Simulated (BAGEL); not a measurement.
# CH6NOSi (SMILES [CH2]O[SiH2]N) at 3 levels

Aim: a comparison of 3 runs (UHF/3-21G, UHF/6-31G*, UHF/def2-SVP) of CH6NOSi. 

The calculation is run with BAGEL 1.2.2.

## 1. The molecule

The species is CH6NOSi (10 atoms), meant as a doublet with charge 0. As SMILES, `[CH2]O[SiH2]N`. One bond was lengthened or shortened from a relaxed shape.

Bond lengths: C1–O2 1.332 Å, O2–Si3 1.632 Å, Si3–N4 1.726 Å, C1–H5 1.072 Å, C1–H6 1.072 Å, Si3–H7 1.459 Å, Si3–H8 1.463 Å, N4–H9 1.160 Å, N4–H10 1.006 Å. Some angles: C1–O2–Si3 133.6°, O2–Si3–N4 109.3°, O2–C1–H5 116.6°, O2–C1–H6 120.8°, O2–Si3–H7 97.5°, O2–Si3–H8 112.9°, N4–Si3–H7 118.9°, N4–Si3–H8 103.5°, Si3–N4–H9 119.2°, Si3–N4–H10 119.3°.

## 2. The energy at UHF/3-21G (density fitting with qzvpp-jkfit) (run 1)

Contents of input.json:

```json
{ "bagel" : [

{
  "title" : "molecule",
  "basis" : "3-21g",
  "df_basis" : "qzvpp-jkfit",
  "angstrom" : "true",
  "geometry" : [
    { "atom" : "C", "xyz" : [   -1.240747,    0.962872,   -1.065582 ] },
    { "atom" : "O", "xyz" : [   -0.352267,   -0.028898,   -1.108542 ] },
    { "atom" : "Si", "xyz" : [    0.232343,   -1.066258,    0.007038 ] },
    { "atom" : "N", "xyz" : [    0.786833,   -0.176788,    1.377848 ] },
    { "atom" : "H", "xyz" : [   -1.452467,    1.459082,   -1.991952 ] },
    { "atom" : "H", "xyz" : [   -1.665127,    1.280272,   -0.133592 ] },
    { "atom" : "H", "xyz" : [    1.211233,   -1.730748,   -0.846362 ] },
    { "atom" : "H", "xyz" : [   -0.797037,   -1.943828,    0.564088 ] },
    { "atom" : "H", "xyz" : [    1.410540,    0.787470,    1.212040 ] },
    { "atom" : "H", "xyz" : [    1.134493,   -0.675158,    2.179658 ] }
  ]
},
{
  "title" : "uhf",
  "nopen" : 1
},
{
  "title" : "print",
  "file" : "orbitals.molden",
  "orbitals" : "true"
}

]}
```

Run with:

```
$ BAGEL_NUM_THREADS=1 BAGEL input.json > input.out
```

Output:

```text
* using 1 threads per process

  ===============================================================
  ===============================================================

  *** Geometry ***

  { "atom" : "C", "xyz" : [     -2.344672,      1.819564,     -2.013658 ] },
  { "atom" : "O", "xyz" : [     -0.665688,     -0.054609,     -2.094841 ] },
  { "atom" : "Si", "xyz" : [      0.439065,     -2.014936,      0.013300 ] },
  { "atom" : "N", "xyz" : [      1.486899,     -0.334081,      2.603755 ] },
  { "atom" : "H", "xyz" : [     -2.744765,      2.757265,     -3.764244 ] },
  { "atom" : "H", "xyz" : [     -3.146634,      2.419363,     -0.252452 ] },
  { "atom" : "H", "xyz" : [      2.288899,     -3.270640,     -1.599392 ] },
  { "atom" : "H", "xyz" : [     -1.506182,     -3.673303,      1.065972 ] },
  { "atom" : "H", "xyz" : [      2.665534,      1.488103,      2.290424 ] },
  { "atom" : "H", "xyz" : [      2.143881,     -1.275864,      4.118957 ] },

  Number of auxiliary basis functions:      465

  Since a DF basis is specified, we compute 2- and 3-index integrals:
    o Being stored without compression. Storage requirement is 0.010 GB

  Number of basis functions:       52
  Number of electrons      :       41

    * METHOD: MOLECULE                             0.16

  *** Open-shell HF ***

  === Nuclear Repulsion ===
   173.5060879297

      * DIIS with orbital gradients will be used.

  === UHF iteration (3-21g) ===
      0       -456.98115701          0.05051320           0.07
      1       -457.08115493          0.02664898           0.07
      2       -457.10466107          0.01600880           0.07
      3       -457.11579061          0.00093300           0.07
      4       -457.11611558          0.00036308           0.07
      5       -457.11616799          0.00015766           0.07
      6       -457.11620430          0.00005426           0.07
      7       -457.11620953          0.00001835           0.07
      8       -457.11621028          0.00000738           0.07
      9       -457.11621051          0.00000219           0.07
     10       -457.11621053          0.00000075           0.07
     11       -457.11621053          0.00000038           0.07
     12       -457.11621053          0.00000012           0.07
     13       -457.11621053          0.00000005           0.07
     14       -457.11621053          0.00000002           0.07
     15       -457.11621053          0.00000001           0.07
    * SCF iteration converged.

    * S^2 (UHF) is 0.7617

    * Permanent dipole moment:
           (   -0.440253,    -0.057068,    -0.669370) a.u.

    * METHOD: UHF                                  1.25

    * METHOD: PRINT                                0.00

  ===============================================================
```

Run time: 1.6 s. Hardware: 1 thread of Arm Neoverse V2, shared host.

## 3. A single-point energy at UHF/6-31G(d) (density fitting with qzvpp-jkfit, spherical functions) (run 2)

Contents of hf.json:

```json
{ "bagel" : [

{
  "title" : "molecule",
  "basis" : "6-31gs.json",
  "df_basis" : "qzvpp-jkfit",
  "angstrom" : "true",
  "geometry" : [
    { "atom" : "C", "xyz" : [      -1.240747,       0.962872,      -1.065582 ] },
    { "atom" : "O", "xyz" : [      -0.352267,      -0.028898,      -1.108542 ] },
    { "atom" : "Si", "xyz" : [       0.232343,      -1.066258,       0.007038 ] },
    { "atom" : "N", "xyz" : [       0.786833,      -0.176788,       1.377848 ] },
    { "atom" : "H", "xyz" : [      -1.452467,       1.459082,      -1.991952 ] },
    { "atom" : "H", "xyz" : [      -1.665127,       1.280272,      -0.133592 ] },
    { "atom" : "H", "xyz" : [       1.211233,      -1.730748,      -0.846362 ] },
    { "atom" : "H", "xyz" : [      -0.797037,      -1.943828,       0.564088 ] },
    { "atom" : "H", "xyz" : [       1.410540,       0.787470,       1.212040 ] },
    { "atom" : "H", "xyz" : [       1.134493,      -0.675158,       2.179658 ] }
  ]
},

{
  "title" : "uhf",
  "charge" : 0,
  "nopen" : 1
},

{
  "title" : "print",
  "file" : "orbitals.molden",
  "orbitals" : "true"
}

]}
```

The basis set 6-31G* is read from a file made from the Basis Set Exchange's data (not shown).

Run with:

```
$ BAGEL_NUM_THREADS=1 BAGEL hf.json > hf.out
```

Output:

```text
* using 1 threads per process

  ===============================================================
  ===============================================================

  *** Geometry ***

  { "atom" : "C", "xyz" : [     -2.344672,      1.819564,     -2.013658 ] },
  { "atom" : "O", "xyz" : [     -0.665688,     -0.054609,     -2.094841 ] },
  { "atom" : "Si", "xyz" : [      0.439065,     -2.014936,      0.013300 ] },
  { "atom" : "N", "xyz" : [      1.486899,     -0.334081,      2.603755 ] },
  { "atom" : "H", "xyz" : [     -2.744765,      2.757265,     -3.764244 ] },
  { "atom" : "H", "xyz" : [     -3.146634,      2.419363,     -0.252452 ] },
  { "atom" : "H", "xyz" : [      2.288899,     -3.270640,     -1.599392 ] },
  { "atom" : "H", "xyz" : [     -1.506182,     -3.673303,      1.065972 ] },
  { "atom" : "H", "xyz" : [      2.665534,      1.488103,      2.290424 ] },
  { "atom" : "H", "xyz" : [      2.143881,     -1.275864,      4.118957 ] },

  Number of auxiliary basis functions:      465

  Since a DF basis is specified, we compute 2- and 3-index integrals:
    o Being stored without compression. Storage requirement is 0.019 GB

  Number of basis functions:       72
  Number of electrons      :       41

    * METHOD: MOLECULE                             0.20

  *** Open-shell HF ***

  === Nuclear Repulsion ===
   173.5060879297

      * DIIS with orbital gradients will be used.

  === UHF iteration (6-31gs.json) ===
      0       -459.33889304          0.04705736           0.11
      1       -459.49591349          0.02756796           0.11
      2       -459.54144378          0.01712127           0.11
      3       -459.56843335          0.00103100           0.11
      4       -459.56881565          0.00039389           0.11
      5       -459.56887718          0.00013906           0.11
      6       -459.56891204          0.00006464           0.11
      7       -459.56892094          0.00002556           0.11
      8       -459.56892299          0.00000598           0.11
      9       -459.56892331          0.00000257           0.11
     10       -459.56892335          0.00000135           0.11
     11       -459.56892337          0.00000051           0.11
     12       -459.56892337          0.00000023           0.11
     13       -459.56892337          0.00000010           0.11
     14       -459.56892337          0.00000004           0.11
     15       -459.56892337          0.00000002           0.11
     16       -459.56892337          0.00000001           0.11
    * SCF iteration converged.

    * S^2 (UHF) is 0.7623

    * Permanent dipole moment:
           (   -0.384419,    -0.126010,    -0.561863) a.u.

    * METHOD: UHF                                  1.96

    * METHOD: PRINT                                0.01

  ===============================================================
```

Run time: 2.3 s. Hardware: 1 thread of Arm Neoverse V2, shared host; peak memory 0.098 GiB.

## 4. A single-point energy at UHF/def2-SVP (density fitting with qzvpp-jkfit) (run 3)

Contents of hf.json:

```json
{ "bagel": [

{
  "title": "molecule",
  "basis": "svp",
  "df_basis": "qzvpp-jkfit",
  "angstrom": "true",
  "geometry": [
    { "atom": "C", "xyz": [      -1.240747,       0.962872,      -1.065582 ] },
    { "atom": "O", "xyz": [      -0.352267,      -0.028898,      -1.108542 ] },
    { "atom": "Si", "xyz": [       0.232343,      -1.066258,       0.007038 ] },
    { "atom": "N", "xyz": [       0.786833,      -0.176788,       1.377848 ] },
    { "atom": "H", "xyz": [      -1.452467,       1.459082,      -1.991952 ] },
    { "atom": "H", "xyz": [      -1.665127,       1.280272,      -0.133592 ] },
    { "atom": "H", "xyz": [       1.211233,      -1.730748,      -0.846362 ] },
    { "atom": "H", "xyz": [      -0.797037,      -1.943828,       0.564088 ] },
    { "atom": "H", "xyz": [       1.410540,       0.787470,       1.212040 ] },
    { "atom": "H", "xyz": [       1.134493,      -0.675158,       2.179658 ] }
  ]
},

{ "title": "uhf", "nopen": 1 },

{ "title": "print", "file": "orbitals.molden", "orbitals": "true" }

]}
```

Run with:

```
$ BAGEL_NUM_THREADS=1 BAGEL hf.json > hf.out
```

Output:

```text
* using 1 threads per process

  ===============================================================
  ===============================================================

  *** Geometry ***

  { "atom" : "C", "xyz" : [     -2.344672,      1.819564,     -2.013658 ] },
  { "atom" : "O", "xyz" : [     -0.665688,     -0.054609,     -2.094841 ] },
  { "atom" : "Si", "xyz" : [      0.439065,     -2.014936,      0.013300 ] },
  { "atom" : "N", "xyz" : [      1.486899,     -0.334081,      2.603755 ] },
  { "atom" : "H", "xyz" : [     -2.744765,      2.757265,     -3.764244 ] },
  { "atom" : "H", "xyz" : [     -3.146634,      2.419363,     -0.252452 ] },
  { "atom" : "H", "xyz" : [      2.288899,     -3.270640,     -1.599392 ] },
  { "atom" : "H", "xyz" : [     -1.506182,     -3.673303,      1.065972 ] },
  { "atom" : "H", "xyz" : [      2.665534,      1.488103,      2.290424 ] },
  { "atom" : "H", "xyz" : [      2.143881,     -1.275864,      4.118957 ] },

  Number of auxiliary basis functions:      465

  Since a DF basis is specified, we compute 2- and 3-index integrals:
    o Being stored without compression. Storage requirement is 0.030 GB

  Number of basis functions:       90
  Number of electrons      :       41

    * METHOD: MOLECULE                             0.21

  *** Open-shell HF ***

  === Nuclear Repulsion ===
   173.5060879297

      * DIIS with orbital gradients will be used.

  === UHF iteration (svp) ===
      0       -459.17272381          0.03473637           0.14
      1       -459.31556629          0.02078102           0.14
      2       -459.35312953          0.01237222           0.14
      3       -459.37403658          0.00092956           0.14
      4       -459.37444073          0.00034035           0.14
      5       -459.37451158          0.00012606           0.14
      6       -459.37454607          0.00006076           0.14
      7       -459.37455482          0.00002564           0.14
      8       -459.37455753          0.00000629           0.14
      9       -459.37455792          0.00000286           0.14
     10       -459.37455796          0.00000141           0.14
     11       -459.37455799          0.00000054           0.14
     12       -459.37455800          0.00000024           0.14
     13       -459.37455800          0.00000010           0.14
     14       -459.37455800          0.00000004           0.14
     15       -459.37455800          0.00000002           0.14
     16       -459.37455800          0.00000001           0.14
    * SCF iteration converged.

    * S^2 (UHF) is 0.7617

    * Permanent dipole moment:
           (   -0.372308,    -0.153644,    -0.575028) a.u.

    * METHOD: UHF                                  2.58

    * METHOD: PRINT                                0.01

  ===============================================================
```

Wall time 3 s (1 thread of Arm Neoverse V2, shared host); peak memory 0.12 GiB.

## 5. The series

| run | level | energy (Eh) | dipole moment (D) | ⟨S²⟩ | wall time |
| --- | --- | --- | --- | --- | --- |
| 1 | UHF/3-21G (density fitting with qzvpp-jkfit) | -457.116211 | 2.04 | 0.762 | 1.6 s |
| 2 | UHF/6-31G* (density fitting with qzvpp-jkfit, spherical functions) | -459.568923 | 1.76 | 0.762 | 2.3 s |
| 3 | UHF/def2-SVP (density fitting with qzvpp-jkfit) | -459.374558 | 1.78 | 0.762 | 3 s |

## 6. Results

| quantity | value |
| --- | --- |
| run 3: total energy | -459.37456 Eh |
| run 3: dipole moment | 1.78 D |
| run 3: ⟨S²⟩ | 0.762 |

What this shows: The dipole moment (its size) runs from 1.76 D (UHF/6-31G*) to 2.04 D (UHF/3-21G). All runs together took 6.9 s, the longest 3 s.
